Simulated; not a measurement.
# YN: the cost of one run

Program: an electronic-structure code. Level of theory: DFT LDA, scalar-relativistic, plane waves, PAW. These are calculated values, not measurements.

1 further run of the same task is left out (set aside as unsound or not needed).

### Step 1. The system as given

It takes space group F-43m (No. 216, cubic). Conventional cell: a = 5.296 Å, b = 5.296 Å, c = 5.296 Å, α = 90.00°, β = 90.00°, γ = 90.00°. Y (site symmetry -43m) is surrounded by 4 N at 2.29 Å. N (site symmetry -43m) has 4 Y at 2.29 Å as nearest neighbours.

Structure file:

```
Y N
1.0
     0.00000    2.64799    2.64799
     2.64799    0.00000    2.64799
     2.64799    2.64799    0.00000
Y N
1 1
Direct
  0.00000 0.00000 0.00000
  0.75000 0.75000 0.75000
```

It goes back to an entry of the Materials Project, which need not be the stable form.

No relaxation comes first: the listed cell is the starting point.

### Step 2. Zero of energy

Reference values: F = -4122.5179 eV; pressure -7.08 GPa; largest force 0.000 eV/Å; gap on the mesh 1.95 eV. It was computed beforehand with the settings of the runs below.

### Step 3. Setting up a two-dimensional strain map

The cell is strained by p along both x and y and by q along z, with fractional coordinates fixed.

### Step 4. Point p = -0.080, q = -0.080

Contents of input.yaml:

```yaml
crystal:
  lattice:
    - [0.0, 2.43615356, 2.43615356]
    - [2.43615356, 0.0, 2.43615356]
    - [2.43615356, 2.43615356, 0.0]
  atoms:
    - { symbol: "Y", position: [0.0, 0.0, 0.0] }
    - { symbol: "N", position: [0.75, 0.75, 0.75] }
basis:
  ecutwfc: 420
kpoints:
  mp_grid: { grid: [10, 10, 10] }
hamiltonian:
  xc: lda
scf:
  occupations: { method: gaussian, width: 0.05 }
output:
  forces: true
  stress: true
  eigenvalues: true
```

Started as:

```console
$ dft run input.yaml --threads 1 --pin off --max-ram 1228MiB --backend cpu --events-out ev --progress --plain --runs-dir out
```

Q: Estimate wall time and peak memory on 1 thread of an Arm CPU, shared host.

About 1.2 s, with a peak of 0.28 GiB.
